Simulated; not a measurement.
Crystal: Li2Nb.

```xyz
3
Lattice="2.7809 0.0000 0.0000 -1.3905 2.4084 0.0000 0.0000 0.0000 5.5885" Properties=species:S:1:pos:R:3 pbc="T T T"
Li    0.0000    0.0000    0.8974
Li    0.0000    0.0000    4.6912
Nb    0.0000    0.0000    2.7943
```

The cell was built by a generator and needn't be a form met in nature.

```yaml
Program: an electronic-structure code
Task: single point
Functional: PBE
Potentials_or_basis: all-electron LAPW, scalar-relativistic
Cutoff: 371 eV (chosen from the basis error)
Basis_error_allowed: 0.001 eV/atom
k_mesh: 11 × 11 × 5
Occupations: fermi-dirac, width 0.05 eV
Spin: no spin polarisation
```

On this cell: pressure 33.2 GPa; largest force 3.405 eV/Å; band gap on the k mesh none (metal or under the smearing width).

The same run follows on a disturbed copy (atoms moved at random, drawn with an rms of 0.05 Å):

```xyz
3
Lattice="2.7809 0.0000 0.0000 -1.3905 2.4084 0.0000 0.0000 0.0000 5.5885" Properties=species:S:1:pos:R:3 pbc="T T T"
Li   -0.0283   -0.0316    0.9065
Li    0.0022   -0.0141    4.6855
Nb   -0.0604   -0.0130    2.7954
```

Problem. What does the disturbed cell give?

Solution. The energy (extrapolated to zero smearing) moves by +13.2 meV/atom; pressure 33.5 GPa; largest force 3.574 eV/Å; band gap on the k mesh none (metal or under the smearing width).

Forces in eV/Å, atoms in the order of the input:
```
Li   0.111 -0.093 -3.571
Li   0.289  0.010  3.539
Nb  -0.400  0.083  0.031
```

Stress tensor (GPa, compression positive):
```
 -0.01  -0.01   0.48
 -0.01  -0.10   0.28
  0.48   0.28 100.50
```

Caveats: the pressure on the cell as given is tens of GPa (some runs); forces of over 1 eV/Å show positions far from the minimum, so gaps and moduli don't describe the material at rest (some runs).

Run times: of two timed runs behind this (PBE single point; inputs of 3 atoms), the shorter took 7.2 s of wall time and the longer 73 s, on 2 threads of Arm Neoverse V2. Launch command: `dft run input.yaml --threads 2 --pin off --max-ram 6144MiB --backend cpu --events-out ev --progress --plain --runs-dir out`. The hosts were shared with other jobs. The program was a development build.
